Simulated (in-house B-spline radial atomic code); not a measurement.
# Rg⁹⁵⁺: binding energies from hole states

Aim: binding energies of the shells of Rg⁹⁵⁺, from runs with electrons taken out, set against the orbital energies of the parent.

The numbers are computed with in-house B-spline radial atomic code version 1 (Dirac-Hartree-Fock, average of configuration, Fermi nucleus, basis-set limit), except any that are marked as measured or tabulated.

## Step 1: What is computed

| Item | Value |
| --- | --- |
| element | roentgenium (Z = 111) |
| charge | +95 |
| electrons | 16 |
| configuration | [Ne] 3s2 3p4 |
| Hamiltonian | Dirac-Coulomb |
| nucleus | Fermi, rms radius 6.052 fm |

Outer shells as boxes (Hund's rule):

[Ne] 3s2 3p4
```
[Ne] core
3s [↑↓]
3p [↑↓][↑ ][↑ ]
```


The configuration is taken from the isoelectronic series, and need not be the lowest at this charge.

The run's settings:

```ini
Z = 111
electrons = 16.0
configuration = [Ne] 3s2 3p4
hamiltonian = dirac
method = hf
spin_polarised = False
nucleus = fermi
rms_radius = 6.0522139476378785
mass_number = 282
atomic_mass = 282.169343
speed_of_light = 137.035999084
```

The reference is known from an earlier run: -32736.744085 hartree in all. Up to eight levels, counted from the top:

```csv
orbital,occupation,energy (eV),<r> (bohr)
1s1/2,2,-197925.7,0.009989
2s1/2,2,-47956.1,0.04064
2p1/2,2,-46995.5,0.03166
2p3/2,4,-36503.9,0.04448
3s1/2,2,-18846.8,0.1031
3p1/2,1.33333,-18481.6,0.09489
3p3/2,2.66667,-15619.7,0.1145
```

## Step 2: The 1s hole

Settings: those of step 1 with these lines changed.

```diff
@@ -1,4 +1,4 @@
 Z = 111
-electrons = 16.0
-configuration = [Ne] 3s2 3p4
+electrons = 15.0
+configuration = 1s1 2s2 2p6 3s2 3p4
 hamiltonian = dirac
```

The program writes no log. Results of the run, from its result record (rounded, main fields):

```text
{
  "status": "converged",
  "scf [iteration, energy, orbital gradient]": [
    [1, -25389.9170232, 27.9],
    [2, -25464.8265646, 1.04],
    [3, -25464.894832, 0.501],
    [4, -25464.9107662, 0.241],
    [5, -25464.9156091, 0.00866],
    [6, -25464.9156147, 1.44e-05],
    [7, -25464.9156147, 7.11e-08]
  ],
  "energy [hartree]": {"total": -25464.9156147, "kinetic": 38722.6980479, "nuclear": -65791.6151644, "coulomb": 1786.90864096, "exact_exchange": -182.907139266},
  "breit [hartree]": {"gaunt": 28.84088, "retardation": -3.242949, "frequency_dependence": -1.114685},
  "qed [hartree]": {"uehling": -18.00389, "wichmann_kroll": 1.12852},
  "recoil [hartree]": 0.03543471,
  "orbitals [hartree, bohr; first row names the columns]": [
    ["name", "occ", "eps", "<r>"],
    ["1s1/2", 1.0, -7368.4019, 0.0099732],
    ["2s1/2", 2.0, -1792.7891, 0.040295],
    ["2p1/2", 2.0, -1767.1524, 0.031208],
    ["2p3/2", 4.0, -1367.9149, 0.044052],
    ["3s1/2", 2.0, -706.02722, 0.10216],
    ["3p1/2", 1.3333, -694.86122, 0.09366],
    ["3p3/2", 2.6667, -585.91262, 0.11334]
  ],
  "sum_r [bohr^k]": {"-1": 593.2234, "1": 0.9606203, "2": 0.09409542},
  "energy_minus_base [hartree]": 7271.82847
}
```

Wall time 0.21 s (1 thread, shared host).

energy_minus_base is the energy less that of the reference run.

## Step 3: The 2s hole

Settings: those of step 2 with these lines changed.

```diff
@@ -2,3 +2,3 @@
 electrons = 15.0
-configuration = 1s1 2s2 2p6 3s2 3p4
+configuration = 1s2 2s1 2p6 3s2 3p4
 hamiltonian = dirac
```

Main fields:

```text
{
  "status": "converged",
  "scf [iteration, energy, orbital gradient]": [
    [1, -30917.0876105, 25.5],
    [2, -30974.6820532, 0.822],
    [3, -30974.7254528, 0.398],
    [4, -30974.735631, 0.193],
    [5, -30974.7387448, 0.00611],
    [6, -30974.7387479, 6.3e-06],
    [7, -30974.7387479, 5.21e-08]
  ],
  "energy [hartree]": {"total": -30974.738748, "kinetic": 47327.5250135, "nuclear": -80058.947022, "coulomb": 2006.78246989, "exact_exchange": -250.099209299},
  "breit [hartree]": {"gaunt": 61.77549, "retardation": -5.248728, "frequency_dependence": -2.214491},
  "qed [hartree]": {"uehling": -26.50467, "wichmann_kroll": 1.675043},
  "recoil [hartree]": 0.03623365,
  "orbitals [hartree, bohr; first row names the columns]": [
    ["name", "occ", "eps", "<r>"],
    ["1s1/2", 2.0, -7303.9229, 0.0099887],
    ["2s1/2", 1.0, -1784.3073, 0.040597],
    ["2p1/2", 2.0, -1749.4625, 0.031516],
    ["2p3/2", 4.0, -1360.1254, 0.044281],
    ["3s1/2", 2.0, -703.32799, 0.10247],
    ["3p1/2", 1.3333, -691.30239, 0.094172],
    ["3p3/2", 2.6667, -584.28128, 0.11366]
  ],
  "sum_r [bohr^k]": {"-1": 721.9881, "1": 0.9343232, "2": 0.09295396},
  "energy_minus_base [hartree]": 1762.00534
}
```

Wall time 0.23 s (1 thread, shared host).

## Step 4: The 2p1/2 hole

In configurations, a minus sign after the shell means j = l − 1/2 and a plus sign j = l + 1/2; the count of electrons follows.

Settings: those of step 3 with these lines changed.

```diff
@@ -2,3 +2,3 @@
 electrons = 15.0
-configuration = 1s2 2s1 2p6 3s2 3p4
+configuration = 1s2 2s2 2p-1 2p+4 3s2 3p4
 hamiltonian = dirac
```

Main fields:

```text
{
  "status": "converged",
  "scf [iteration, energy, orbital gradient]": [
    [1, -30953.2139926, 22.0],
    [2, -31010.1590007, 0.992],
    [3, -31010.1961035, 0.479],
    [4, -31010.2048549, 0.232],
    [5, -31010.2075513, 0.00779],
    [6, -31010.2075536, 2.32e-05],
    [7, -31010.2075536, 1.22e-07]
  ],
  "energy [hartree]": {"total": -31010.2075536, "kinetic": 47346.4478654, "nuclear": -80070.9649632, "coulomb": 1966.04494215, "exact_exchange": -251.735397978},
  "breit [hartree]": {"gaunt": 58.60519, "retardation": -5.16269, "frequency_dependence": -2.274886},
  "qed [hartree]": {"uehling": -28.03645, "wichmann_kroll": 1.752427},
  "recoil [hartree]": 0.04117137,
  "orbitals [hartree, bohr; first row names the columns]": [
    ["name", "occ", "eps", "<r>"],
    ["1s1/2", 2.0, -7313.4727, 0.0099788],
    ["2s1/2", 2.0, -1784.7713, 0.040475],
    ["2p1/2", 1.0, -1755.3876, 0.031702],
    ["2p3/2", 4.0, -1363.5136, 0.044204],
    ["3s1/2", 2.0, -704.28007, 0.10241],
    ["3p1/2", 1.3333, -691.351, 0.093954],
    ["3p3/2", 2.6667, -584.85248, 0.11356]
  ],
  "sum_r [bohr^k]": {"-1": 722.1489, "1": 0.9423319, "2": 0.09348654},
  "energy_minus_base [hartree]": 1726.53653
}
```

Run time: 0.28 s. Hardware: 1 thread, shared host.

Radial density 4πr²n(r) and radial functions P(r) = rR(r):

```csv
r (bohr),4πr²n,2p3/2,3p3/2
0.000787,52.87,0.0274,0.0169
0.00109,73.58,0.0489,0.0301
0.00152,99.80,0.0878,0.0539
0.00210,128.9,0.1536,0.0942
0.00292,158.5,0.2685,0.1642
0.00405,181.1,0.4592,0.2797
0.00562,188.3,0.7679,0.4648
0.00780,175.6,1.2431,0.7443
0.0108,150.9,1.9178,1.1270
0.0150,137.2,2.7916,1.5840
0.0208,153.9,3.7227,1.9701
0.0289,177.4,4.4139,1.9947
0.0401,153.3,4.4386,1.2711
0.0557,92.86,3.5572,-0.3627
0.0772,72.46,2.0936,-2.3039
0.107,68.72,0.8054,-3.2593
0.149,29.65,0.1685,-2.4713
0.206,3.965,0.0167,-1.0013
0.286,0.1077,0.0006,-0.1794
0.397,0.0003536,0.0000,-0.0109
```

On the record's full grid the radial density has clear maxima near r = 0.0056, 0.029 bohr.

## Step 5: The 2p3/2 hole

Settings: those of step 4 with these lines changed.

```diff
@@ -2,3 +2,3 @@
 electrons = 15.0
-configuration = 1s2 2s2 2p-1 2p+4 3s2 3p4
+configuration = 1s2 2s2 2p-2 2p+3 3s2 3p4
 hamiltonian = dirac
```

Main fields:

```text
{
  "status": "converged",
  "scf [iteration, energy, orbital gradient]": [
    [1, -31340.8470413, 25.3],
    [2, -31395.5098103, 0.617],
    [3, -31395.5423011, 0.3],
    [4, -31395.54997, 0.146],
    [5, -31395.5523391, 0.00409],
    [6, -31395.5523409, 9.88e-06],
    [7, -31395.5523409, 6.76e-08]
  ],
  "energy [hartree]": {"total": -31395.5523409, "kinetic": 49093.8838121, "nuclear": -82257.1243774, "coulomb": 2028.51533508, "exact_exchange": -260.827110646},
  "breit [hartree]": {"gaunt": 62.59281, "retardation": -5.110954, "frequency_dependence": -1.631197},
  "qed [hartree]": {"uehling": -28.59652, "wichmann_kroll": 1.795016},
  "recoil [hartree]": 0.03820797,
  "orbitals [hartree, bohr; first row names the columns]": [
    ["name", "occ", "eps", "<r>"],
    ["1s1/2", 2.0, -7299.9357, 0.009986],
    ["2s1/2", 2.0, -1780.9765, 0.040534],
    ["2p1/2", 2.0, -1749.0413, 0.031546],
    ["2p3/2", 3.0, -1360.802, 0.044091],
    ["3s1/2", 2.0, -703.47318, 0.10253],
    ["3p1/2", 1.3333, -691.01051, 0.094213],
    ["3p3/2", 2.6667, -583.97153, 0.11394]
  ],
  "sum_r [bohr^k]": {"-1": 741.8559, "1": 0.93092, "2": 0.09264892},
  "energy_minus_base [hartree]": 1341.19174
}
```

Run time: 0.22 s. Hardware: 1 thread, shared host.

## Step 6: The 3s hole

Settings: those of step 5 with these lines changed.

```diff
@@ -2,3 +2,3 @@
 electrons = 15.0
-configuration = 1s2 2s2 2p-2 2p+3 3s2 3p4
+configuration = 1s2 2s2 2p6 3s1 3p4
 hamiltonian = dirac
```

Main fields:

```text
{
  "status": "converged",
  "scf [iteration, energy, orbital gradient]": [
    [1, -31988.1187755, 24.6],
    [2, -32044.1039231, 0.703],
    [3, -32044.1596919, 0.339],
    [4, -32044.1726387, 0.163],
    [5, -32044.1765453, 0.00614],
    [6, -32044.1765506, 3.88e-06],
    [7, -32044.1765506, 2.73e-08]
  ],
  "energy [hartree]": {"total": -32044.1765506, "kinetic": 49384.5992953, "nuclear": -83298.1776821, "coulomb": 2144.71914138, "exact_exchange": -275.317305127},
  "breit [hartree]": {"gaunt": 65.54755, "retardation": -5.566102, "frequency_dependence": -2.169826},
  "qed [hartree]": {"uehling": -28.00384, "wichmann_kroll": 1.762135},
  "recoil [hartree]": 0.03782365,
  "orbitals [hartree, bohr; first row names the columns]": [
    ["name", "occ", "eps", "<r>"],
    ["1s1/2", 2.0, -7286.9826, 0.0099884],
    ["2s1/2", 2.0, -1773.0441, 0.040641],
    ["2p1/2", 2.0, -1738.6889, 0.031629],
    ["2p3/2", 4.0, -1352.3351, 0.044426],
    ["3s1/2", 1.0, -701.29026, 0.1028],
    ["3p1/2", 1.3333, -687.32449, 0.094587],
    ["3p3/2", 2.6667, -581.35512, 0.11416]
  ],
  "sum_r [bohr^k]": {"-1": 751.216, "1": 0.8755518, "2": 0.08342704},
  "energy_minus_base [hartree]": 692.567534
}
```

It took 0.27 s on 1 thread, shared host.

## Step 7: The 3p hole

Settings: those of step 6 with these lines changed.

```diff
@@ -2,3 +2,3 @@
 electrons = 15.0
-configuration = 1s2 2s2 2p6 3s1 3p4
+configuration = 1s2 2s2 2p6 3s2 3p3
 hamiltonian = dirac
```

Main fields:

```text
{
  "status": "converged",
  "scf [iteration, energy, orbital gradient]": [
    [1, -32071.4967475, 24.4],
    [2, -32127.6423311, 0.704],
    [3, -32127.695344, 0.34],
    [4, -32127.7076831, 0.164],
    [5, -32127.7114196, 0.00592],
    [6, -32127.7114243, 4.45e-06],
    [7, -32127.7114243, 2.72e-08]
  ],
  "energy [hartree]": {"total": -32127.7114243, "kinetic": 49712.8500743, "nuclear": -83712.1681736, "coulomb": 2152.60198285, "exact_exchange": -280.995307793},
  "breit [hartree]": {"gaunt": 65.44607, "retardation": -5.525297, "frequency_dependence": -2.073977},
  "qed [hartree]": {"uehling": -28.50802, "wichmann_kroll": 1.789505},
  "recoil [hartree]": 0.03880439,
  "orbitals [hartree, bohr; first row names the columns]": [
    ["name", "occ", "eps", "<r>"],
    ["1s1/2", 2.0, -7286.7155, 0.0099878],
    ["2s1/2", 2.0, -1773.2049, 0.040612],
    ["2p1/2", 2.0, -1738.2718, 0.031633],
    ["2p3/2", 4.0, -1352.0277, 0.04443],
    ["3s1/2", 2.0, -700.21289, 0.10285],
    ["3p1/2", 1.0, -687.58014, 0.094611],
    ["3p3/2", 2.0, -581.80169, 0.11412]
  ],
  "sum_r [bohr^k]": {"-1": 754.962, "1": 0.8707422, "2": 0.08203303},
  "energy_minus_base [hartree]": 609.03266
}
```

Wall time 0.3 s (1 thread, shared host).

## Step 8: Results

| hole | ΔSCF (eV) | −ε of the parent (eV) | −ε less ΔSCF (eV) |
| --- | --- | --- | --- |
| 1s | 197876.5 | 197925.7 | 49.12 |
| 2s | 47946.6 | 47956.1 | 9.54 |
| 2p1/2 | 46981.5 | 46995.5 | 14.04 |
| 2p3/2 | 36495.7 | 36503.9 | 8.23 |
| 3s | 18845.7 | 18846.8 | 1.08 |
| 3p | 16572.6 | - | - |

Every ΔSCF value lies below −ε, since the other electrons relax into the hole: by 49.1 eV for 1s and 1.08 eV for 3s. The spin-orbit splitting of the 2p hole is 10485.77 eV. Two partly filled shells share a symmetry and can mix in the average, which may lower the energy, in these hole states: 2p1/2; 2p3/2. A dash stands where an open shell is averaged over j, so that no single parent level belongs to the hole. Values are for the free ion, measured from the vacuum level.
